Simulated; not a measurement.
# Yb2Re: a trial structure relaxed, part 2 of 2

Aim: relax a trial structure of Yb2Re and see where it ends.

DFT PBE, scalar-relativistic, plane waves, PAW. Earlier steps stand in the parts before.

### Step 4. Full relaxation

The end of the coarse run is made exact in the group found at a tolerance of 0.06 Å and reduced to its primitive cell.

The input, input.yaml:

```yaml
crystal:
  lattice:
    - [0.0, 3.3871832801, 3.3871832801]
    - [3.3871832801, 0.0, 3.3871832801]
    - [3.3871832801, 3.3871832801, 0.0]
  atoms:
    - { symbol: Yb, position: [0.25, 0.25, 0.25] }
    - { symbol: Yb, position: [0.75, 0.75, 0.75] }
    - { symbol: Re, position: [0.0, 0.0, 0.0] }
basis:
  ecutwfc: 420
kpoints:
  mp_grid: { grid: [12, 12, 12] }
hamiltonian:
  xc: pbe
scf:
  occupations: { method: gaussian, width: 0.1 }
output:
  forces: true
  stress: true
  eigenvalues: true
relax:
  adjacent_minimum: "off"
  f_tol: 0.01
  max_steps: 80
  cell: { stress_tol: 0.05 }
```

Launch:

```bash
dft run input.yaml --threads 1 --pin off --max-ram 2048MiB --backend cpu --events-out ev --progress --plain --runs-dir out
```

Log:

```text
Warning: RAYON_NUM_THREADS=1 ignored (pool sized by the plan → 1); use --threads N
Engine: dft, x86_64-unknown-linux-gnu
Pseudopotentials: kind: paw
Pseudopotential: Yb, paw, valence charge 24, recommended cutoff 420 eV (normal), Yb.paw
Pseudopotential: Re, paw, valence charge 15, recommended cutoff 420 eV (normal), Re.paw
Functional definition: PBE
  parameter kappa = 0.804
  parameter beta = 0.06672455060314922
  exchange = pbe_x(kappa = kappa, mu = beta*pi^2/3)
  correlation = pbe_c(beta = beta)
Crystal: 3 atoms, lattice volume = 77.722 Å³
Basis set: ecut = 420 eV, 1471 PW (Γ), exchange–correlation on 72×72×72 points (8 copies of the dense FFT grid, shifted against one another)
Bands: 38, of which v1, the nominal top of the filled ones, is band 32 counted from 1 (31 counted from 0)
Symmetry: 48 space group operations
Space group: Fm-3m (ITA 225), of the structure as read, at distance tolerance 4.3e-5 Å
k-points: 72 of 1728
Non-local potential: Yb, projectors of the file, l = 0: 3, l = 1: 2, l = 2: 2, l = 3: 3
Non-local potential: Re, projectors of the file, l = 0: 3, l = 1: 2, l = 2: 2, l = 3: 1
PAW form: soft (Blöchl's): semilocal exchange-correlation on the pseudo side does not see the compensation charge
PAW one-centre angular grid: Yb, 590 points (default); XC on 64 Gauss nodes
PAW one-centre angular grid: Re, 590 points (default); XC on 64 Gauss nodes
Initial density: superposition of atomic densities (neutral atoms: chi_scale 0, normalization atom), corrected by the library's trained network
Initial wavefunctions: pseudopotential atomic-orbital guess
Functional: x = pbe(κ = 0.804, μ = 0.2195149727645171), c = pbe(β = 0.06672455060314922)
SCF iter   1: F=—  HF=-38455.826760 eV  |F-HF|=—  |Δ(HF+E_count)|=         —  Δρ=6.90e-3  dr2=6.60e-2  ethr=1.77e-3  ⟨swp⟩=5.8  Hψ=11545  notcnv=0
preconditioner: auto → LDOS  [metal: Δε(μ)=0.004 eV  Ē_g=8.592 eV  σ=0.100 eV  W_gap=0.02  n_scr=26 (ndim 8)  ℏωp=30.1 eV  f_vac=0.040  D(μ)=8.52/eV (n_scr^D=112)  β→1.0]
SCF iter   2: F=—  HF=-38455.823739 eV  |F-HF|=—  |Δ(HF+E_count)|=   3.02e-3  Δρ=5.91e-3  dr2=2.84e-2  ethr=1.05e-4  ⟨swp⟩=1.8  Hψ=4374  notcnv=0
SCF iter   3: F=—  HF=-38455.833258 eV  |F-HF|=—  |Δ(HF+E_count)|=   9.52e-3  Δρ=1.36e-2  dr2=1.22e-1  ethr=4.51e-5  ⟨swp⟩=2.0  Hψ=4660  notcnv=0  recentre
SCF iter   4: F=—  HF=-38455.822416 eV  |F-HF|=—  |Δ(HF+E_count)|=   1.08e-2  Δρ=3.86e-3  dr2=1.17e-2  ethr=4.51e-5  ⟨swp⟩=2.0  Hψ=4029  notcnv=0
SCF iter   5: F=—  HF=-38455.821686 eV  |F-HF|=—  |Δ(HF+E_count)|=   7.30e-4  Δρ=1.10e-3  dr2=8.45e-4  ethr=1.85e-5  ⟨swp⟩=1.0  Hψ=3305  notcnv=0
SCF iter   6: F=—  HF=-38455.821634 eV  |F-HF|=—  |Δ(HF+E_count)|=   5.14e-5  Δρ=4.86e-4  dr2=1.80e-4  ethr=1.34e-6  ⟨swp⟩=1.3  Hψ=2727  notcnv=0
SCF iter   7: F=—  HF=-38455.821627 eV  |F-HF|=—  |Δ(HF+E_count)|=   7.33e-6  Δρ=1.04e-4  dr2=6.33e-6  ethr=2.86e-7  ⟨swp⟩=2.4  Hψ=4287  notcnv=0
SCF iter   8: F=—  HF=-38455.821624 eV  |F-HF|=—  |Δ(HF+E_count)|=   2.76e-6  Δρ=6.99e-5  dr2=2.28e-6  ethr=1.00e-8  ⟨swp⟩=2.0  Hψ=4547  notcnv=0
SCF iter   9: F=—  HF=-38455.821626 eV  |F-HF|=—  |Δ(HF+E_count)|=   1.54e-6  Δρ=4.56e-5  dr2=2.64e-6  ethr=3.62e-9  ⟨swp⟩=2.2  Hψ=4558  notcnv=0
SCF iter  10: F=-38455.821626 eV  HF=-38455.821626 eV  |F-HF|=9.91e-9  |Δ(HF+E_count)|=   9.03e-8  Δρ=3.59e-6  dr2=6.17e-9  ethr=1.59e-10  ⟨swp⟩=9.6  Hψ=15287  notcnv=0
SCF 1 converged in 10 iterations: F = -38455.821626 eV  dr2 = 6.17e-9
relax step   1: F+E_penalty+E_count = -38455.82162596 eV  Δ(F+E_penalty+E_count) = +0.000e0 eV  max|allowed force component| = 1.234e-17 eV/Å  Δτ_max = 0.0000 Å  P = +0.294 GPa  Ω = 77.722 Å³  (10 SCF iters, dr2 threshold 1.00e-7 eV, accepted)
Crystal: 3 atoms, lattice volume = 78.312 Å³
Initial density: handed on by an earlier stage of this run
Initial wavefunctions: those handed on with the density
iter 1 solved again at ethr=3.06e-5 eV; its pass at ethr=3.10e-3 eV (dr2=1.93e-2 eV) is discarded
SCF iter   1: F=—  HF=-38455.823036 eV  |F-HF|=—  |Δ(HF+E_count)|=         —  Δρ=4.79e-3  dr2=1.94e-2  ethr=3.06e-5  ⟨swp⟩=2.0  Hψ=11459  notcnv=0
preconditioner: auto → LDOS  [metal: Δε(μ)=0.004 eV  Ē_g=8.579 eV  σ=0.100 eV  W_gap=0.02  n_scr=26 (ndim 8)  ℏωp=30.0 eV  f_vac=0.037  D(μ)=8.61/eV (n_scr^D=112)  β→1.0]
SCF iter   2: F=—  HF=-38455.822508 eV  |F-HF|=—  |Δ(HF+E_count)|=   5.28e-4  Δρ=2.44e-3  dr2=3.52e-3  ethr=3.06e-5  ⟨swp⟩=2.4  Hψ=4870  notcnv=0
SCF iter   3: F=—  HF=-38455.822058 eV  |F-HF|=—  |Δ(HF+E_count)|=   4.50e-4  Δρ=2.11e-3  dr2=5.05e-3  ethr=5.59e-6  ⟨swp⟩=2.0  Hψ=3929  notcnv=0
SCF iter   4: F=—  HF=-38455.821783 eV  |F-HF|=—  |Δ(HF+E_count)|=   2.75e-4  Δρ=7.34e-4  dr2=4.97e-4  ethr=5.59e-6  ⟨swp⟩=1.0  Hψ=2738  notcnv=0
SCF iter   5: F=—  HF=-38455.821766 eV  |F-HF|=—  |Δ(HF+E_count)|=   1.70e-5  Δρ=2.39e-4  dr2=4.14e-5  ethr=7.90e-7  ⟨swp⟩=1.1  Hψ=2751  notcnv=0
SCF iter   6: F=—  HF=-38455.821769 eV  |F-HF|=—  |Δ(HF+E_count)|=   3.22e-6  Δρ=3.82e-5  dr2=1.49e-6  ethr=6.57e-8  ⟨swp⟩=2.3  Hψ=4082  notcnv=0
SCF iter   7: F=-38455.821769 eV  HF=-38455.821769 eV  |F-HF|=2.20e-8  |Δ(HF+E_count)|=   1.96e-8  Δρ=7.35e-6  dr2=3.01e-8  ethr=3.42e-10  ⟨swp⟩=5.8  Hψ=15137  notcnv=0
SCF 2 converged in 7 iterations: F = -38455.821769 eV  dr2 = 3.01e-8
relax step   2: F+E_penalty+E_count = -38455.82176938 eV  Δ(F+E_penalty+E_count) = -1.434e-4 eV  max|allowed force component| = 3.180e-17 eV/Å  Δτ_max = 0.0000 Å  P = -0.134 GPa  Ω = 78.312 Å³  energy of the carried Pulay correction = -1.436e-4 eV  (7 SCF iters, dr2 threshold 2.15e-7 eV, accepted)
Crystal: 3 atoms, lattice volume = 78.126 Å³
iter 1 solved again at ethr=3.04e-6 eV; its pass at ethr=3.10e-3 eV (dr2=1.91e-3 eV) is discarded
SCF iter   1: F=—  HF=-38455.822020 eV  |F-HF|=—  |Δ(HF+E_count)|=         —  Δρ=1.52e-3  dr2=1.94e-3  ethr=3.04e-6  ⟨swp⟩=2.0  Hψ=11084  notcnv=0
preconditioner: auto → LDOS  [metal: Δε(μ)=0.003 eV  Ē_g=8.562 eV  σ=0.100 eV  W_gap=0.02  n_scr=26 (ndim 8)  ℏωp=30.0 eV  f_vac=0.035  D(μ)=8.92/eV (n_scr^D=136)  β→1.0]
SCF iter   2: F=—  HF=-38455.821960 eV  |F-HF|=—  |Δ(HF+E_count)|=   6.00e-5  Δρ=6.17e-4  dr2=2.57e-4  ethr=3.04e-6  ⟨swp⟩=1.7  Hψ=3901  notcnv=0
SCF iter   3: F=—  HF=-38455.821943 eV  |F-HF|=—  |Δ(HF+E_count)|=   1.69e-5  Δρ=8.73e-4  dr2=7.64e-4  ethr=4.08e-7  ⟨swp⟩=2.0  Hψ=4486  notcnv=0  recentre
SCF iter   4: F=—  HF=-38455.821901 eV  |F-HF|=—  |Δ(HF+E_count)|=   4.17e-5  Δρ=2.81e-4  dr2=9.69e-5  ethr=4.08e-7  ⟨swp⟩=1.0  Hψ=2736  notcnv=0
SCF iter   5: F=—  HF=-38455.821895 eV  |F-HF|=—  |Δ(HF+E_count)|=   6.38e-6  Δρ=9.99e-5  dr2=1.10e-5  ethr=1.54e-7  ⟨swp⟩=1.0  Hψ=2736  notcnv=0
SCF iter   6: F=—  HF=-38455.821893 eV  |F-HF|=—  |Δ(HF+E_count)|=   1.15e-6  Δρ=1.09e-5  dr2=5.24e-8  ethr=1.74e-8  ⟨swp⟩=2.0  Hψ=3724  notcnv=0
SCF iter   7: F=-38455.821893 eV  HF=-38455.821893 eV  |F-HF|=2.68e-8  |Δ(HF+E_count)|=   2.67e-8  Δρ=5.75e-6  dr2=2.44e-8  ethr=7.12e-11  ⟨swp⟩=6.6  Hψ=13349  notcnv=0
SCF 3 converged in 7 iterations: F = -38455.821893 eV  dr2 = 2.44e-8
relax step   3: F+E_penalty+E_count = -38455.82189344 eV  Δ(F+E_penalty+E_count) = -1.241e-4 eV  max|allowed force component| = 6.669e-17 eV/Å  Δτ_max = 0.0000 Å  P = -0.002 GPa  Ω = 78.126 Å³  energy of the carried Pulay correction = -9.851e-5 eV  (7 SCF iters, dr2 threshold 4.49e-8 eV, accepted)
Initial wavefunctions: pseudopotential atomic-orbital guess (no wavefunctions were taken with the density)
iter 1 solved again at ethr=1.16e-8 eV; its pass at ethr=3.10e-3 eV (dr2=7.28e-6 eV) is discarded
SCF iter   1: F=—  HF=-38455.821999 eV  |F-HF|=—  |Δ(HF+E_count)|=         —  Δρ=1.05e-5  dr2=2.48e-8  ethr=1.16e-8  ⟨swp⟩=5.0  Hψ=22391  notcnv=0
preconditioner: auto → LDOS  [metal: Δε(μ)=0.003 eV  Ē_g=8.568 eV  σ=0.100 eV  W_gap=0.01  n_scr=26 (ndim 8)  ℏωp=30.0 eV  f_vac=0.036  D(μ)=8.84/eV (n_scr^D=112)  β→1.0]
SCF iter   2: F=—  HF=-38455.821999 eV  |F-HF|=—  |Δ(HF+E_count)|=   3.35e-7  Δρ=6.35e-5  dr2=3.04e-6  ethr=3.93e-11  ⟨swp⟩=3.1  Hψ=7341  notcnv=0
SCF iter   3: F=—  HF=-38455.821999 eV  |F-HF|=—  |Δ(HF+E_count)|=   1.72e-7  Δρ=3.21e-5  dr2=8.64e-7  ethr=3.93e-11  ⟨swp⟩=2.8  Hψ=5367  notcnv=0
SCF iter   4: F=—  HF=-38455.821999 eV  |F-HF|=—  |Δ(HF+E_count)|=   1.27e-8  Δρ=2.82e-5  dr2=6.23e-7  ethr=3.93e-11  ⟨swp⟩=1.1  Hψ=2755  notcnv=0
SCF iter   5: F=—  HF=-38455.821999 eV  |F-HF|=—  |Δ(HF+E_count)|=   4.35e-8  Δρ=1.21e-6  dr2=5.52e-10  ethr=3.93e-11  ⟨swp⟩=2.1  Hψ=4852  notcnv=0
SCF iter   6: F=—  HF=-38455.821999 eV  |F-HF|=—  |Δ(HF+E_count)|=  1.67e-10  Δρ=5.49e-7  dr2=1.71e-10  ethr=1.00e-12  ⟨swp⟩=2.3  Hψ=4553  notcnv=0
SCF iter   7: F=-38455.821999 eV  HF=-38455.821999 eV  |F-HF|=7.28e-12  |Δ(HF+E_count)|=  3.64e-11  Δρ=5.00e-8  dr2=9.38e-13  ethr=1.00e-12  ⟨swp⟩=7.0  Hψ=17466  notcnv=0
SCF 4 converged in 7 iterations: F = -38455.821999 eV  dr2 = 9.38e-13
relax step   4: F+E_penalty+E_count = -38455.82199883 eV  Δ(F+E_penalty+E_count) = -1.054e-4 eV  max|allowed force component| = 3.681e-17 eV/Å  Δτ_max = 0.0000 Å  P = -0.002 GPa  Ω = 78.126 Å³  stress off target by 1.60e-3 GPa  SCF on the basis re-selected at this cell (its energy is not comparable with the rows above)  (7 SCF iters)
basis re-selected at this cell: Δ(F+E_penalty+E_count) = -1.054e-4 eV, ΔP = +0.000 GPa vs the last step (what re-selecting the basis moved, of the pressure what is left beyond the Pulay correction that the steps carried, after the strain that the cell walked since its last selection, with what the two solves' SCF thresholds leave and, on support functions, any second-order correction that the steps lacked; it is no measure of the basis error at this ecutwfc). This SCF's stress stands 1.60e-3 GPa from its target on what of the cell is left free (relax.cell.stress_tol is 5.00e-2 GPa) and its largest allowed force component is 3.68e-17 eV/Å (relax.f_tol is 1.00e-2 eV/Å): within both
SCF converged after 7 iterations
Free energy (F): -38455.821999 eV
Harris-Foulkes:  -38455.821999 eV  (|F-HF|=7.28e-12)
Internal energy: -38455.777782 eV  (E = F + TS)
E sigma→0 (E₀):  -38455.799890 eV
Entropy (-TS):   -0.044217 eV (-14.739 meV/atom)
Fermi energy:    13.466124 eV
--- Per-component energies (eV) ---
  E_band       = -65.604656
  E_kinetic    = 1266.189164
  E_local      = -13148.009007  (includes V_loc(G=0)·N_el)
  E_nonlocal   = 1116.423582
  E_hartree    = 5647.129629
  E_xc         = -735.837687
  E_vxc        = -717.951063  (∫ρ·V_xc dr)
  E_paw        = -23346.284976  (= ΣΔE_a)
  E_vpaw       = 123.483541  (= ΣTr[D̂ρ^β])
  E_aug_tail   = -0.000079  (compensation charges beyond the density's cutoff)
  E_ewald      = -9255.388408
  E_smearing   = -0.044217  (= −TS)
  E_closure    = -0.000000  (closes the sum)
  Σ components = -38455.821999   (vs F -38455.821999, Δ=0.00e0)
--- Forces (eV/Å), atoms counted from 1 ---
  atom   1  Yb     0.00000000    -0.00000000    -0.00000000
  atom   2  Yb     0.00000000     0.00000000     0.00000000
  atom   3  Re    -0.00000000     0.00000000     0.00000000
  max |Σ_I F_I| component: 2.78e-17 eV/Å
--- Stress (GPa, compression-positive) ---
       -0.001601       0.000000       0.000000
        0.000000      -0.001601      -0.000000
        0.000000      -0.000000      -0.001601
  P = ⅓ Tr σ = -0.0016 GPa (-0.016 kbar)
--- Band table (eV; the first three rows and the last of 72) ---
  k-point 0: bands = ["-64.9174", "-37.6805", "-37.6270", "-26.8843", "-26.8843", "-26.8843", "-10.0765", "-10.0765", "-10.0765", "-9.7381", "-9.7381", "-9.7381", "8.0043", "12.1064", "12.1064", "12.8839", "12.9580", "12.9580", "12.9580", "12.9596", "12.9596", "12.9596", "12.9941", "12.9941", "12.9941", "13.0022", "13.0351", "13.0351", "13.0351", "13.2199", "13.2199", "13.2199", "14.2196", "14.2196", "14.2196", "17.8986", "17.8986", "19.6740"]
  k-point 1: bands = ["-64.9174", "-37.6797", "-37.6280", "-26.8844", "-26.8844", "-26.8842", "-10.0709", "-10.0709", "-10.0703", "-9.7473", "-9.7441", "-9.7441", "8.1036", "12.1274", "12.1274", "12.8755", "12.8901", "12.9440", "12.9440", "12.9609", "12.9666", "12.9666", "12.9789", "12.9904", "12.9904", "12.9957", "13.0278", "13.0278", "13.0339", "13.2193", "13.2193", "13.2328", "14.1588", "14.3007", "14.3007", "17.8826", "17.8826", "19.9310"]
  k-point 2: bands = ["-64.9174", "-37.6771", "-37.6306", "-26.8845", "-26.8845", "-26.8839", "-10.0545", "-10.0545", "-10.0527", "-9.7730", "-9.7616", "-9.7616", "8.3931", "12.1840", "12.1840", "12.6743", "12.8804", "12.9176", "12.9176", "12.9649", "12.9692", "12.9692", "12.9767", "12.9831", "12.9831", "12.9890", "13.0122", "13.0122", "13.0304", "13.2300", "13.2300", "13.2558", "13.9542", "14.5203", "14.5203", "17.8429", "17.8429", "19.6648"]
  k-point 71: bands = ["-64.9174", "-37.6543", "-37.6543", "-26.8859", "-26.8832", "-26.8832", "-10.1576", "-10.1282", "-9.9106", "-9.9106", "-9.6967", "-9.6873", "11.3396", "11.6218", "11.6218", "11.9257", "12.5266", "12.6024", "12.9113", "12.9189", "12.9189", "12.9634", "12.9783", "12.9836", "12.9836", "13.0182", "13.0512", "13.0614", "13.0614", "13.0633", "13.5057", "13.7126", "14.3842", "14.3842", "16.1986", "16.7023", "16.7023", "17.0510"]
--- Relaxed structure (3 steps of the walk, 3 accepted, 1 SCFs on fresh bases) ---
  F+E_penalty+E_count = -38455.82199883 eV   max|allowed force component| = 3.681e-17 eV/Å   (the final SCF, on the basis selected at the relaxed cell)
  cell:  # Å, volume = 78.1261 Å³
    - [2.547686016447794e-35, 3.393037656592823, 3.393037656592823]
    - [3.393037656592823, -3.566760423026913e-34, 3.393037656592823]
    - [3.393037656592823, 3.393037656592823, 1.5923037602798716e-34]
  atoms:
    - { symbol: Yb, position: [0.24999999999999997, 0.24999999999999997, 0.24999999999999997] }
    - { symbol: Yb, position: [0.7499999999999999, 0.7499999999999999, 0.7499999999999999] }
    - { symbol: Re, position: [-1.0068840866163701e-34, 7.778673139742154e-35, 4.7382780546652714e-35] }
```

It took 27 s on 1 thread of Intel Xeon 6975P-C (Granite Rapids), shared host; peak memory 0.55 GiB.

Step by step:

```csv
step,energy from step 1 (eV/cell),largest force component (eV/Å),pressure (GPa),volume (Å³)
1,0.0000,0.0000,0.29,77.72
2,-0.0001,0.0000,-0.13,78.31
3,-0.0003,0.0000,0.00,78.13
4,-0.0004,0.0000,0.00,78.13
```

Step 1 is the start. Step 4 repeats the geometry before it on a plane-wave basis chosen anew for that cell, so its energy need not be comparable with the rows above.

Lengths and angles in the start's conventional setting:

|  | before | after | change |
| --- | --- | --- | --- |
| a (Å) | 6.774 | 6.786 | +0.2 % |
| b (Å) | 6.774 | 6.786 | +0.2 % |
| c (Å) | 6.774 | 6.786 | +0.2 % |
| volume (Å³/atom) | 25.91 | 26.04 | +0.5 % |
| shortest distance (Å) | 2.933 | 2.938 | +0.2 % |
| space group (0.01 Å) | Fm-3m | Fm-3m | same |

The run keeps the 48 symmetry operations of the start, so it could not have lowered the symmetry.

### Step 5. Variant: chi_scale 0.1, lower_state_search light

input.yaml, as its differences from that of step 4:

```diff
@@ -17,6 +17,8 @@
   occupations: { method: gaussian, width: 0.1 }
+  initial_density: { chi_scale: 0.1 }
+  lower_state_search: light
 output:
   forces: true
+  eigenvalues: true
   stress: true
-  eigenvalues: true
 relax:
```

Launch:

```bash
dft run input.yaml --threads 1 --pin off --max-ram 2048MiB --backend cpu --events-out ev --progress --plain --runs-dir out
```

Log, shortened:

```text
Warning: RAYON_NUM_THREADS=1 ignored (pool sized by the plan → 1); use --threads N
[...]
[... 4 set-up lines as earlier in the session ...]
[...]
Crystal: 3 atoms, lattice volume = 77.722 Å³
Basis set: ecut = 420 eV, 1471 PW (Γ), exchange–correlation on 72×72×72 points (8 copies of the dense FFT grid, shifted against one another)
Bands: 38, of which v1, the nominal top of the filled ones, is band 32 counted from 1 (31 counted from 0)
[... 2 set-up lines as earlier in the session ...]
k-points: 72 of 1728
[...]
SCF iter   1: F=—  HF=-38459.743157 eV  |F-HF|=—  |Δ(HF+E_count)|=         —  Δρ=2.65e-1  dr2=6.29e1  ethr=3.10e-3  ⟨swp⟩=5.8  Hψ=11622  notcnv=0
[...]
  atom   2  Yb     0.00000000     0.00000000     0.00000000
  atom   3  Re    -0.00000000     0.00000000    -0.00000000
[...]
--- Stress (GPa, compression-positive) ---
       -0.001537       0.000000       0.000000
        0.000000      -0.001537      -0.000000
        0.000000      -0.000000      -0.001537
  P = ⅓ Tr σ = -0.0015 GPa (-0.015 kbar)
--- Band table (eV; the first three rows and the last of 72) ---
[...]
--- Relaxed structure (3 steps of the walk, 3 accepted, 1 SCFs on fresh bases) ---
  F+E_penalty+E_count = -38455.82199885 eV   max|allowed force component| = 8.635e-17 eV/Å   (the final SCF, on the basis selected at the relaxed cell)
  cell:  # Å, volume = 78.1260 Å³
    - [3.948913325494083e-34, 3.393036425192834, 3.393036425192834]
    - [3.393036425192834, 2.547686016447795e-34, 3.393036425192834]
    - [3.393036425192834, 3.393036425192834, 6.369215041119488e-35]
  atoms:
    - { symbol: Yb, position: [0.25, 0.25, 0.25] }
    - { symbol: Yb, position: [0.75, 0.75, 0.75] }
    - { symbol: Re, position: [-2.1610990064949897e-34, 2.0174699529629484e-34, 1.0604365000467023e-34] }
```

Run time: 28 s. Hardware: 1 thread of Intel Xeon 6975P-C (Granite Rapids), shared host; peak memory 0.53 GiB.

| run | ending | energy change | pressure (GPa) | gap (eV) | force (eV/Å) | cycles | time |
| --- | --- | --- | --- | --- | --- | --- | --- |
| step 4 | converged | 0 | 0.0 | 0.00 | 0.00 | - | 27 s |
| variant | converged | 0.0 meV/atom | 0.0 | 0.00 | 0.00 | - | 28 s |


### Step 6. Results

The summary covers parts 1 to 2. Changes of volume or cell count from the first structure of part 1.

```
                              quantity                                                                      value
symmetry at the end (tolerance 0.05 Å)                                                space group Fm-3m (No. 225)
                     conventional cell  a = 6.786 Å, b = 6.786 Å, c = 6.786 Å, α = 90.00°, β = 90.00°, γ = 90.00°
                                volume                                                              26.04 Å³/atom
              energy over the elements                                                              +0.78 eV/atom
                       gap on the mesh                                                               none (metal)
```

What this shows: The space group Fm-3m (No. 225) is kept, and the volume per atom grows by 31.6 % from the first guess. The formation energy is positive, so the separate elements lie lower. No finished test with a distortion of lower symmetry is shown, so the end may be a saddle point. Spin-orbit coupling is left out for Re, Yb. Where the f shell of Ce or Yb is open, it has no Hubbard U here, which places its levels poorly.
